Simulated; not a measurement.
# Ir: one candidate structure, part 3 of 3

Where does Ir go from the start given, diamond type (Fd-3m, No. 227)?

DFT r2SCAN, scalar-relativistic, plane waves, PAW. Earlier steps stand in the parts before.

## Step 4: Full relaxation

Contents of input.yaml:

```yaml
crystal:
  lattice:
    - [0.0, 2.7646583413, 2.7646583413]
    - [2.7646583413, 0.0, 2.7646583413]
    - [2.7646583413, 2.7646583413, 0.0]
  atoms:
    - { symbol: Ir, position: [0.0, 0.0, 0.0] }
    - { symbol: Ir, position: [0.25, 0.25, 0.25] }
basis:
  ecutwfc: 500
kpoints:
  mp_grid: { grid: [18, 18, 18] }
hamiltonian:
  xc: r2scan
scf:
  occupations: { method: gaussian, width: 0.1 }
output:
  forces: true
  stress: true
  eigenvalues: true
relax:
  adjacent_minimum: "off"
  f_tol: 0.01
  max_steps: 80
  cell: { stress_tol: 0.05 }
```

Standard output:

```text
Warning: RAYON_NUM_THREADS=1 ignored (pool sized by the plan → 1); use --threads N
Engine: dft, aarch64-unknown-linux-gnu
Pseudopotentials: kind: paw
Pseudopotential: Ir, paw, valence charge 17, recommended cutoff 500 eV (meta_gga), Ir.paw
Functional definition: r2SCAN
  parameter k0 = 0.174
  parameter k1 = 0.065
  parameter a1 = 4.9479
  exchange = r2scan_x(k0 = k0, k1 = k1, a1 = a1)
  correlation = r2scan_c
Crystal: 2 atoms, lattice volume = 42.262 Å³
Basis set: ecut = 500 eV, 1067 PW (Γ), exchange–correlation on 120×120×120 points (64 copies of the dense FFT grid, shifted against one another)
Bands: 21, of which v1, the nominal top of the filled ones, is band 17 counted from 1 (16 counted from 0)
Symmetry: 48 space group operations
Space group: Fd-3m (ITA 227), of the structure as read, at distance tolerance 3.5e-5 Å
k-points: 195 of 5832
Non-local potential: Ir, projectors of the file, l = 0: 3, l = 1: 2, l = 2: 2, l = 3: 1
PAW form: soft (Blöchl's): semilocal exchange-correlation on the pseudo side does not see the compensation charge
PAW frozen core: Ir, regenerated for the run's functional (the file was generated under x = pbe(κ = 0.804, μ = 0.2195149727645171), c = pbe(β = 0.06672455060314922))
PAW one-centre angular grid: Ir, 590 points (default); XC on 160 Gauss nodes
Initial density: superposition of atomic densities (neutral atoms: chi_scale 0, normalization atom), corrected by the library's trained network
Initial wavefunctions: pseudopotential atomic-orbital guess
Functional: x = r2scan, c = r2scan; τ floored in thin density (d = 2e-4 eV/Å³)
SCF iter   1: F=—  HF=-23895.418653 eV  |F-HF|=—  |Δ(HF+E_count)|=         —  Δρ=1.54e-2  dr2=6.19e-2  dr2_τ=7.46e-2  ethr=1.77e-3  ⟨swp⟩=5.4  Hψ=17808  notcnv=0
preconditioner: auto → LDOS  [metal: Δε(μ)=0.001 eV  Ē_g=6.899 eV  σ=0.100 eV  W_gap=0.01  n_scr=14 (ndim 8)  ℏωp=24.2 eV  f_vac=0.019  D(μ)=2.23/eV (n_scr^D=14)  β→1.0]
SCF iter   2: F=—  HF=-23895.428547 eV  |F-HF|=—  |Δ(HF+E_count)|=   9.89e-3  Δρ=4.77e-3  dr2=6.48e-3  dr2_τ=4.64e-3  ethr=1.82e-4  ⟨swp⟩=2.0  Hψ=8159  notcnv=0  defer=29
preconditioner: auto → Kerker (q_TF=auto, 2.631 Å⁻¹)  [metal: Δε(μ)=0.006 eV  Ē_g=6.889 eV  σ=0.100 eV  W_gap=0.04  n_scr=14 (ndim 8)  ℏωp=24.2 eV  f_vac=0.010  D(μ)=2.10/eV (n_scr^D=14)  β→0.5]
SCF iter   3: F=—  HF=-23895.428800 eV  |F-HF|=—  |Δ(HF+E_count)|=   2.52e-4  Δρ=1.78e-3  dr2=1.05e-3  dr2_τ=7.06e-5  ethr=1.90e-5  ⟨swp⟩=2.7  Hψ=7326  notcnv=0  defer=29
SCF iter   4: F=—  HF=-23895.429110 eV  |F-HF|=—  |Δ(HF+E_count)|=   3.10e-4  Δρ=4.48e-4  dr2=1.13e-4  dr2_τ=6.94e-6  ethr=3.09e-6  ⟨swp⟩=2.3  Hψ=5680  notcnv=0  defer=29
SCF iter   5: F=—  HF=-23895.429149 eV  |F-HF|=—  |Δ(HF+E_count)|=   3.93e-5  Δρ=1.12e-4  dr2=9.02e-6  dr2_τ=1.66e-7  ethr=3.32e-7  ⟨swp⟩=2.6  Hψ=5855  notcnv=0  defer=29
SCF iter   6: F=—  HF=-23895.429158 eV  |F-HF|=—  |Δ(HF+E_count)|=   8.72e-6  Δρ=2.50e-5  dr2=2.08e-7  dr2_τ=1.42e-8  ethr=2.65e-8  ⟨swp⟩=2.0  Hψ=5827  notcnv=0  defer=29
SCF iter   7: F=-23895.429158 eV  HF=-23895.429158 eV  |F-HF|=3.03e-9  |Δ(HF+E_count)|=   2.09e-7  Δρ=2.91e-6  dr2=2.37e-9  dr2_τ=4.35e-10  ethr=2.94e-10  ⟨swp⟩=5.5  Hψ=16132  notcnv=0
SCF 1 converged in 7 iterations: F = -23895.429158 eV  dr2 = 2.37e-9
relax step   1: F+E_penalty+E_count = -23895.42915777 eV  Δ(F+E_penalty+E_count) = +0.000e0 eV  max|allowed force component| = 3.469e-18 eV/Å  Δτ_max = 0.0000 Å  P = -0.505 GPa  Ω = 42.262 Å³  (7 SCF iters, dr2 threshold 1.00e-7 eV, accepted)
Crystal: 2 atoms, lattice volume = 42.060 Å³
Initial density: handed on by an earlier stage of this run
Initial wavefunctions: those handed on with the density
iter 1 solved again at ethr=3.37e-8 eV; its pass at ethr=3.10e-3 eV (dr2=1.15e-5 eV) is discarded
SCF iter   1: F=—  HF=-23895.427895 eV  |F-HF|=—  |Δ(HF+E_count)|=         —  Δρ=2.95e-4  dr2=1.88e-5  dr2_τ=1.63e-3  ethr=3.37e-8  ⟨swp⟩=3.4  Hψ=23577  notcnv=0
preconditioner: auto → Kerker (q_TF=auto, 2.633 Å⁻¹)  [metal: Δε(μ)=0.007 eV  Ē_g=6.924 eV  σ=0.100 eV  W_gap=0.04  n_scr=14 (ndim 8)  ℏωp=24.3 eV  f_vac=0.009  D(μ)=2.10/eV (n_scr^D=14)]
SCF iter   2: F=—  HF=-23895.429297 eV  |F-HF|=—  |Δ(HF+E_count)|=   1.40e-3  Δρ=1.74e-4  dr2=1.59e-5  dr2_τ=3.50e-6  ethr=3.37e-8  ⟨swp⟩=2.2  Hψ=7682  notcnv=0
SCF iter   3: F=—  HF=-23895.429296 eV  |F-HF|=—  |Δ(HF+E_count)|=   1.14e-6  Δρ=1.21e-4  dr2=7.59e-6  dr2_τ=3.04e-7  ethr=3.37e-8  ⟨swp⟩=1.0  Hψ=4095  notcnv=0
SCF iter   4: F=—  HF=-23895.429296 eV  |F-HF|=—  |Δ(HF+E_count)|=   8.41e-8  Δρ=5.32e-5  dr2=1.01e-6  dr2_τ=5.19e-8  ethr=2.23e-8  ⟨swp⟩=2.0  Hψ=5696  notcnv=0
SCF iter   5: F=—  HF=-23895.429296 eV  |F-HF|=—  |Δ(HF+E_count)|=   2.96e-7  Δρ=4.08e-5  dr2=7.67e-7  dr2_τ=8.83e-8  ethr=2.98e-9  ⟨swp⟩=2.0  Hψ=5861  notcnv=0
SCF iter   6: F=-23895.429296 eV  HF=-23895.429296 eV  |F-HF|=8.03e-8  |Δ(HF+E_count)|=   1.16e-7  Δρ=1.77e-5  dr2=1.34e-7  dr2_τ=1.20e-8  ethr=5.88e-10  ⟨swp⟩=2.2  Hψ=14146  notcnv=0
SCF 2 converged in 6 iterations: F = -23895.429296 eV  dr2 = 1.34e-7
relax step   2: F+E_penalty+E_count = -23895.42929603 eV  Δ(F+E_penalty+E_count) = -1.383e-4 eV  max|allowed force component| = 3.701e-17 eV/Å  Δτ_max = 0.0000 Å  P = +0.471 GPa  Ω = 42.060 Å³  energy of the carried Pulay correction = +1.143e-4 eV  (6 SCF iters, dr2 threshold 2.00e-7 eV, accepted)
Crystal: 2 atoms, lattice volume = 42.158 Å³
iter 1 solved again at ethr=6.73e-9 eV; its pass at ethr=3.10e-3 eV (dr2=2.29e-6 eV) is discarded
SCF iter   1: F=—  HF=-23895.429052 eV  |F-HF|=—  |Δ(HF+E_count)|=         —  Δρ=1.34e-4  dr2=3.65e-6  dr2_τ=3.84e-4  ethr=6.73e-9  ⟨swp⟩=3.5  Hψ=23441  notcnv=0
preconditioner: auto → Kerker (q_TF=auto, 2.632 Å⁻¹)  [metal: Δε(μ)=0.009 eV  Ē_g=6.902 eV  σ=0.100 eV  W_gap=0.05  n_scr=14 (ndim 8)  ℏωp=24.3 eV  f_vac=0.009  D(μ)=2.12/eV (n_scr^D=14)]
SCF iter   2: F=—  HF=-23895.429384 eV  |F-HF|=—  |Δ(HF+E_count)|=   3.31e-4  Δρ=9.13e-5  dr2=4.43e-6  dr2_τ=8.18e-7  ethr=6.73e-9  ⟨swp⟩=2.6  Hψ=7889  notcnv=0
SCF iter   3: F=—  HF=-23895.429383 eV  |F-HF|=—  |Δ(HF+E_count)|=   3.73e-7  Δρ=6.30e-5  dr2=2.11e-6  dr2_τ=8.12e-8  ethr=6.73e-9  ⟨swp⟩=1.0  Hψ=4105  notcnv=0
SCF iter   4: F=—  HF=-23895.429383 eV  |F-HF|=—  |Δ(HF+E_count)|=   3.52e-8  Δρ=2.62e-5  dr2=2.19e-7  dr2_τ=3.71e-8  ethr=6.21e-9  ⟨swp⟩=2.0  Hψ=5857  notcnv=0
SCF iter   5: F=-23895.429383 eV  HF=-23895.429383 eV  |F-HF|=2.14e-8  |Δ(HF+E_count)|=   4.79e-9  Δρ=1.10e-5  dr2=4.60e-8  dr2_τ=5.06e-9  ethr=5.88e-10  ⟨swp⟩=4.0  Hψ=12853  notcnv=0
SCF 3 converged in 5 iterations: F = -23895.429383 eV  dr2 = 4.60e-8
relax step   3: F+E_penalty+E_count = -23895.42938313 eV  Δ(F+E_penalty+E_count) = -8.710e-5 eV  max|allowed force component| = 6.245e-17 eV/Å  Δτ_max = 0.0000 Å  P = -0.002 GPa  Ω = 42.158 Å³  energy of the carried Pulay correction = +5.920e-5 eV  (5 SCF iters, dr2 threshold 2.00e-7 eV, accepted)
Initial wavefunctions: pseudopotential atomic-orbital guess (no wavefunctions were taken with the density)
iter 1 solved again at ethr=1.49e-7 eV; its pass at ethr=3.10e-3 eV (dr2=5.08e-5 eV) is discarded
SCF iter   1: F=—  HF=-23895.429324 eV  |F-HF|=—  |Δ(HF+E_count)|=         —  Δρ=1.21e-5  dr2=4.33e-8  dr2_τ=5.07e-8  ethr=1.49e-7  ⟨swp⟩=3.0  Hψ=27623  notcnv=0
preconditioner: auto → Kerker (q_TF=auto, 2.632 Å⁻¹)  [metal: Δε(μ)=0.009 eV  Ē_g=6.903 eV  σ=0.100 eV  W_gap=0.05  n_scr=14 (ndim 8)  ℏωp=24.3 eV  f_vac=0.009  D(μ)=2.12/eV (n_scr^D=14)]
SCF iter   2: F=—  HF=-23895.429325 eV  |F-HF|=—  |Δ(HF+E_count)|=   6.31e-7  Δρ=6.21e-6  dr2=1.04e-8  dr2_τ=2.05e-9  ethr=1.27e-10  ⟨swp⟩=2.2  Hψ=7103  notcnv=0
SCF iter   3: F=—  HF=-23895.429325 eV  |F-HF|=—  |Δ(HF+E_count)|=   2.90e-9  Δρ=1.28e-6  dr2=3.78e-10  dr2_τ=6.14e-11  ethr=3.05e-11  ⟨swp⟩=2.0  Hψ=5996  notcnv=0
SCF iter   4: F=—  HF=-23895.429325 eV  |F-HF|=—  |Δ(HF+E_count)|=  4.18e-10  Δρ=3.51e-7  dr2=3.62e-11  dr2_τ=8.99e-12  ethr=1.11e-12  ⟨swp⟩=2.0  Hψ=5779  notcnv=0
SCF iter   5: F=-23895.429325 eV  HF=-23895.429325 eV  |F-HF|=7.28e-12  |Δ(HF+E_count)|=  1.09e-11  Δρ=5.47e-8  dr2=1.42e-12  dr2_τ=2.05e-13  ethr=1.00e-12  ⟨swp⟩=5.5  Hψ=17045  notcnv=0
SCF 4 converged in 5 iterations: F = -23895.429325 eV  dr2 = 1.42e-12
relax step   4: F+E_penalty+E_count = -23895.42932506 eV  Δ(F+E_penalty+E_count) = +5.807e-5 eV  max|allowed force component| = 5.551e-17 eV/Å  Δτ_max = 0.0000 Å  P = -0.003 GPa  Ω = 42.158 Å³  stress off target by 3.13e-3 GPa  SCF on the basis re-selected at this cell (its energy is not comparable with the rows above)  (5 SCF iters)
basis re-selected at this cell: Δ(F+E_penalty+E_count) = +5.807e-5 eV, ΔP = -0.001 GPa vs the last step (what re-selecting the basis moved, of the pressure what is left beyond the Pulay correction that the steps carried, after the strain that the cell walked since its last selection, with what the two solves' SCF thresholds leave and, on support functions, any second-order correction that the steps lacked; it is no measure of the basis error at this ecutwfc). This SCF's stress stands 3.13e-3 GPa from its target on what of the cell is left free (relax.cell.stress_tol is 5.00e-2 GPa) and its largest allowed force component is 5.55e-17 eV/Å (relax.f_tol is 1.00e-2 eV/Å): within both
SCF converged after 5 iterations
Free energy (F): -23895.429325 eV
Harris-Foulkes:  -23895.429325 eV  (|F-HF|=7.28e-12)
Internal energy: -23895.418747 eV  (E = F + TS)
E sigma→0 (E₀):  -23895.424036 eV
Entropy (-TS):   -0.010578 eV (-5.289 meV/atom)
Fermi energy:    15.675857 eV
--- Per-component energies (eV) ---
  E_band       = -536.369451
  E_kinetic    = 1240.196948
  E_local      = -3616.116248  (includes V_loc(G=0)·N_el)
  E_nonlocal   = 151.352134
  E_hartree    = 1394.461887
  E_xc         = -506.976204
  E_vxc        = -661.320401  (∫ρ·V_xc dr)
  E_paw        = -18500.111467  (= ΣΔE_a)
  E_vpaw       = -480.647227  (= ΣTr[D̂ρ^β])
  E_aug_tail   = -0.000032  (compensation charges beyond the density's cutoff)
  E_vtau       = 41.241546  (kinetic-family band-sum trace: ∫τ·v_τ [+ j·A + Jᵃ·Aᵃ] dr)
  E_ewald      = -4057.591979
  E_core_change = -0.633787  (= ΣΔE_core)
  E_smearing   = -0.010578  (= −TS)
  E_closure    = 0.000000  (closes the sum)
  Σ components = -23895.429325   (vs F -23895.429325, Δ=0.00e0)
--- Forces (eV/Å), atoms counted from 1 ---
  atom   1  Ir     0.00000000    -0.00000000    -0.00000000
  atom   2  Ir    -0.00000000     0.00000000     0.00000000
  max |Σ_I F_I| component: 1.39e-17 eV/Å
--- Stress (GPa, compression-positive) ---
       -0.003130       0.000000      -0.000000
       -0.000000      -0.003130       0.000000
       -0.000000       0.000000      -0.003130
  P = ⅓ Tr σ = -0.0031 GPa (-0.031 kbar)
--- Band table (eV; the first three rows and the last of 195) ---
  k-point 0: bands = ["-79.4600", "-79.2071", "-35.9912", "-35.9912", "-35.9912", "-35.2193", "-35.2193", "-35.2193", "7.2353", "10.1650", "10.1650", "10.6528", "10.6528", "10.6528", "13.8281", "13.8281", "13.8281", "16.4653", "16.4653", "27.0596", "27.2793"]
  k-point 1: bands = ["-79.4586", "-79.2086", "-35.9938", "-35.9938", "-35.9903", "-35.2204", "-35.2166", "-35.2166", "7.2922", "10.1216", "10.1216", "10.6463", "10.7182", "10.7182", "13.7792", "13.8174", "13.8174", "16.4634", "16.4634", "26.8606", "27.0667"]
  k-point 2: bands = ["-79.4544", "-79.2128", "-36.0011", "-36.0011", "-35.9877", "-35.2237", "-35.2090", "-35.2090", "7.4593", "10.0423", "10.0423", "10.6283", "10.8568", "10.8568", "13.6447", "13.7938", "13.7938", "16.4552", "16.4552", "25.7339", "26.8886"]
  k-point 194: bands = ["-79.3340", "-79.3340", "-36.1481", "-36.1481", "-35.6102", "-35.6102", "-35.0580", "-35.0580", "9.4822", "9.4822", "10.6202", "10.6202", "12.1790", "12.1790", "12.5305", "12.5305", "16.7899", "16.7899", "17.4076", "17.4076", "18.8526"]
--- Relaxed structure (3 steps of the walk, 3 accepted, 1 SCFs on fresh bases) ---
  F+E_penalty+E_count = -23895.42932506 eV   max|allowed force component| = 5.551e-17 eV/Å   (the final SCF, on the basis selected at the relaxed cell)
  cell:  # Å, volume = 42.1576 Å³
    - [8.857189666556777e-36, 2.7623707534559623, 2.7623707534559623]
    - [2.7623707534559623, -7.96151880139936e-35, 2.7623707534559623]
    - [2.7623707534559623, 2.7623707534559623, 6.299551751607243e-35]
  atoms:
    - { symbol: Ir, position: [2.5397784181932894e-36, 2.5397784181932894e-36, -8.344986231206523e-36] }
    - { symbol: Ir, position: [0.25, 0.25, 0.25] }
```

Run time: 66 s. Hardware: 1 thread of an Arm CPU, shared host; peak memory 0.57 GiB.

Relaxation path:

```
step  energy from step 1 (eV/cell)  largest force component (eV/Å)  pressure (GPa)  volume (Å³)
   1                        0.0000                          0.0000           -0.50        42.26
   2                       -0.0001                          0.0000            0.47        42.06
   3                       -0.0002                          0.0000            0.00        42.16
   4                       -0.0002                          0.0000            0.00        42.16
```

Step 1 is the start. Step 4 repeats the geometry before it on a plane-wave basis chosen anew for that cell, so its energy need not be comparable with the rows above.

Lengths and angles in the start's conventional setting:

|  | before | after | change |
| --- | --- | --- | --- |
| a (Å) | 5.529 | 5.525 | -0.1 % |
| b (Å) | 5.529 | 5.525 | -0.1 % |
| c (Å) | 5.529 | 5.525 | -0.1 % |
| volume (Å³/atom) | 21.13 | 21.08 | -0.2 % |
| shortest distance (Å) | 2.394 | 2.392 | -0.1 % |
| space group (0.01 Å) | Fd-3m | Fd-3m | same |

Forces and stress were held to the start's 48 operations: a distortion of lower symmetry was not tested.

## Step 5: Results

This closing draws on all 3 parts. Changes of volume or cell count from the first structure of part 1.

```
           quantity                                                                      value
cell (conventional)  a = 5.525 Å, b = 5.525 Å, c = 5.525 Å, α = 90.00°, β = 90.00°, γ = 90.00°
        space group                                                            Fd-3m (No. 227)
             volume                                                              21.08 Å³/atom
    gap on the mesh                                                               none (metal)
```

In words: The space group stayed Fd-3m, and from the first guess the volume went from 16.35 to 21.08 Å³/atom. Spin-orbit coupling is left out for Ir.
